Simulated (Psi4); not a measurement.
# UBLYP/def2-SVPD run of GaHClO (SMILES [O][GaH][Cl])

Aim: the vertical doublet–quartet gap of GaHClO at UBLYP/def2-SVPD, from 2 runs. 

The calculation is run with Psi4 1.11.

## 1. The system as given

GaHClO: 4 atoms, total charge 0, spin state doublet. SMILES: `[O][GaH][Cl]`. Geometry: relaxed at PBE0-D4/def2-TZVP.

Bond lengths: O1–Ga2 1.796 Å, Ga2–Cl3 2.128 Å, Ga2–H4 1.543 Å. Angles: O1–Ga2–Cl3 112.7°, O1–Ga2–H4 122.7°, Cl3–Ga2–H4 124.6°.

## 2. Energy and forces at UBLYP/def2-SVPD

Input file calc.py:

```python
import psi4

psi4.set_memory(2200000000)
psi4.set_num_threads(1)
psi4.core.set_output_file('output.dat', False)

geom = psi4.geometry("""
0 2
O     -3.28774551    -0.22242076    -0.40099988
Ga     0.05839254     0.27268748    -0.11565124
Cl     1.98553524    -2.94287049     1.33943788
H      1.34869754     2.77884227    -0.86114819
units au
symmetry c1
""")

options = {'reference': 'uks', 'puream': True, 'e_convergence': 1e-09, 'd_convergence': 1e-08, 'scf_type': 'pk', 'dft_radial_points': 99, 'dft_spherical_points': 590, 'maxiter': 100}
psi4.set_options(options)

E, wfn = psi4.gradient('blyp/def2-SVPD', return_wfn=True)
psi4.oeprop(wfn, 'LOWDIN_CHARGES', 'DIPOLE', 'WIBERG_LOWDIN_INDICES')
print('gradient / Eh bohr^-1')
print(E.np.round(6))
print(f'energy = {wfn.energy():.10f} Eh')
```

The run is started by

```
$ python calc.py
```

output.dat:

```text
[...]
  Running in c1 symmetry.
[...]
  Nuclear repulsion =  240.936455086215517
[...]
  Multiplicity = 2
[...]
  Nalpha       = 29
  Nbeta        = 28
[...]
    Number of basis functions: 96
[...]
   @UKS iter   1: -2457.96630107153214   -7.43056e-01   2.93905e-02 DIIS/ADIIS
[...]
   @UKS iter  17: -2460.48841859680897   -4.54747e-13   7.20258e-09 DIIS
[...]
   @S^2 Observed:                7.539294472E-01
[...]
    Orbital Energies [Eh]
    ---------------------
    Alpha Occupied:
       1A   -371.078430     2A   -100.726198     3A    -45.393481
       4A    -40.261295     5A    -40.258438     6A    -40.257449
       7A    -18.854651     8A     -9.190494     9A     -7.026920
      10A     -7.020431    11A     -7.019507    12A     -5.315157
      13A     -3.651492    14A     -3.645162    15A     -3.642028
      16A     -0.880450    17A     -0.801040    18A     -0.785484
      19A     -0.784846    20A     -0.782773    21A     -0.766664
      22A     -0.732461    23A     -0.432351    24A     -0.366925
      25A     -0.334214    26A     -0.320780    27A     -0.310540
      28A     -0.290530    29A     -0.288436
    Alpha Virtual:
[...]
  @UKS Final Energy: -2460.48841859680897
   => Energetics <=
    Nuclear Repulsion Energy =            240.9364550862155170
    One-Electron Energy =               -3901.5747597804693214
    Two-Electron Energy =                1312.3622904816004393
    DFT Exchange-Correlation Energy =    -112.2124043841552350
    Empirical Dispersion Energy =           0.0000000000000000
    VV10 Nonlocal Energy =                  0.0000000000000000
    Total Energy =                      -2460.4884185968089696
[...]
  -Total Gradient:
     Atom            X                  Y                   Z
    ------   -----------------  -----------------  -----------------
       1        0.011748652083     0.001782486204     0.000976545662
       2       -0.001266550606    -0.012927069425     0.004615038103
       3       -0.008708693741     0.014281795001    -0.006491259462
       4       -0.001827439583    -0.003127721640     0.000888476606
[...]
 Multipole Moments:
 ------------------------------------------------------------------------------------
     Multipole            Electronic (a.u.)      Nuclear  (a.u.)        Total (a.u.)
 ------------------------------------------------------------------------------------
 L = 1.  Multiply by 2.5417464519 to convert [e a0] to [Debye]
 Dipole X            :          0.3902228            0.1307370            0.5209598
 Dipole Y            :          1.1764525           -0.5616012            0.6148512
 Dipole Z            :         -0.3779548            0.2243643           -0.1535905
 Magnitude           :                                                    0.8203848
[...]
```

On the terminal:

```text
gradient / Eh bohr^-1
[[ 0.011749  0.001782  0.000977]
 [-0.001267 -0.012927  0.004615]
 [-0.008709  0.014282 -0.006491]
 [-0.001827 -0.003128  0.000888]]
energy = -2460.4884185968 Eh
```

Run time: 29 s. Hardware: 1 thread of Intel Xeon Platinum 8259CL at 2.50GHz (Skylake/Cascade Lake), shared host; peak memory 0.9 GiB.

## 3. The quartet: the energy at UBLYP/def2-SVPD

Input file job.json:

```json
{
  "schema_name": "qcschema_input",
  "schema_version": 1,
  "molecule": {
    "schema_name": "qcschema_molecule",
    "schema_version": 2,
    "symbols": ["O", "Ga", "Cl", "H"],
    "geometry": [-3.28774551, -0.22242076, -0.40099988, 0.05839254, 0.27268748, -0.11565124, 1.98553524, -2.94287049, 1.33943788, 1.34869754, 2.77884227, -0.86114819],
    "molecular_charge": 0,
    "molecular_multiplicity": 4,
    "fix_symmetry": "c1",
    "fix_com": true,
    "fix_orientation": true
  },
  "driver": "energy",
  "model": {
    "method": "blyp",
    "basis": "def2-SVPD"
  },
  "keywords": {
    "reference": "uks",
    "puream": true,
    "e_convergence": 1e-09,
    "d_convergence": 1e-08,
    "scf_type": "pk",
    "dft_radial_points": 99,
    "dft_spherical_points": 590,
    "maxiter": 100,
    "scf_properties": ["MULLIKEN_CHARGES", "WIBERG_LOWDIN_INDICES", "MAYER_INDICES"]
  }
}
```

The run is started by

```
$ psi4 --qcschema job.json -n 1 --memory 2200MB
```

stdout, shortened:

```text
[...]
  Running in c1 symmetry.
[...]
  Nuclear repulsion =  240.936455086215517
[...]
  Multiplicity = 4
[...]
  Nalpha       = 30
  Nbeta        = 27
[...]
    Number of basis functions: 96
[...]
   @UKS iter   1: -2457.22290478943387    3.39857e-04   3.02709e-02 DIIS/ADIIS
[...]
   @UKS iter  31: -2460.28862551398106   -4.54747e-13   2.19439e-09 DIIS
[...]
   @S^2 Observed:                3.756123339E+00
[...]
  @UKS Final Energy: -2460.28862551398106
   => Energetics <=
    Nuclear Repulsion Energy =            240.9364550862155170
    One-Electron Energy =               -3900.7364573433810619
    Two-Electron Energy =                1311.6398600600696227
    DFT Exchange-Correlation Energy =    -112.1284833168854078
    Empirical Dispersion Energy =           0.0000000000000000
    VV10 Nonlocal Energy =                  0.0000000000000000
    Total Energy =                      -2460.2886255139810601
[...]
 Multipole Moments:
 ------------------------------------------------------------------------------------
     Multipole            Electronic (a.u.)      Nuclear  (a.u.)        Total (a.u.)
 ------------------------------------------------------------------------------------
 L = 1.  Multiply by 2.5417464519 to convert [e a0] to [Debye]
 Dipole X            :        -10.6155747           10.6110013           -0.0045734
 Dipole Y            :         40.5775971          -40.5760103            0.0015868
 Dipole Z            :        -15.1192663           15.1161083           -0.0031581
 Magnitude           :                                                    0.0057799
[...]
  Mulliken Charges: (a.u.)
   Center  Symbol    Alpha    Beta     Spin     Total
       1     O     4.81027  3.37658  1.43369 -0.18685
       2    GA    15.80857 14.84472  0.96385  0.34671
       3    CL     8.86540  8.46778  0.39762 -0.33318
       4     H     0.51576  0.31092  0.20484  0.17332
   Total alpha = 30.00000, Total beta = 27.00000, Total charge =  0.00000
  Mayer Bond Indices:
  Total Bond Index:
  Irrep: 1 Size: 4 x 4
[...]
```

The result, in JSON:

```text
{
 "driver": "energy",
 "model": {
  "method": "blyp",
  "basis": "def2-SVPD"
 },
 "success": true,
 "return_result": -2460.288625513981,
 "properties": {
  "calcinfo_nbasis": 96,
  "calcinfo_nmo": 96,
  "calcinfo_nalpha": 30,
  "calcinfo_nbeta": 27,
  "calcinfo_natom": 4,
  "nuclear_repulsion_energy": 240.93645508621552,
  "return_energy": -2460.288625513981,
  "scf_one_electron_energy": -3900.736457343381,
  "scf_two_electron_energy": 1311.6398600600696,
  "scf_xc_energy": -112.12848331688541,
  "scf_dipole_moment": [-0.004573395642424316, 0.0015868044296780681, -0.0031580581207446556],
  "scf_total_energy": -2460.288625513981,
  "scf_iterations": 31
 }
}
```

It took 34 s on 1 thread of Intel Xeon Platinum 8259CL at 2.50GHz (Skylake/Cascade Lake), shared host; peak memory 0.9 GiB.

## 4. Results

At UBLYP/def2-SVPD:

| quantity | value |
| --- | --- |
| doublet: total energy | -2460.48842 Eh |
| doublet: dipole moment | 2.09 D |
| doublet: HOMO energy (highest over α and β) | -7.42 eV |
| doublet: LUMO energy (lowest over α and β) | -6.42 eV |
| doublet: ⟨S²⟩ | 0.754 |
| doublet: largest force on an atom | 0.923 eV/Å |
| quartet: total energy | -2460.28863 Eh |
| quartet: dipole moment | 0.01 D |
| quartet: HOMO energy (highest over α and β) | -2.61 eV |
| quartet: ⟨S²⟩ | 3.756 |
| vertical energy of the quartet above the doublet | 5.437 eV |

**Reading.** At this shape the quartet lies 5.44 eV (125 kcal/mol) above the doublet. The largest force (doublet) is 0.92 eV/Å: the shape isn't a stationary point for this species at this level. Mulliken charges (quartet) run from -0.33 on Cl3 to +0.35 on Ga2; in a basis this large or diffuse they mean little.
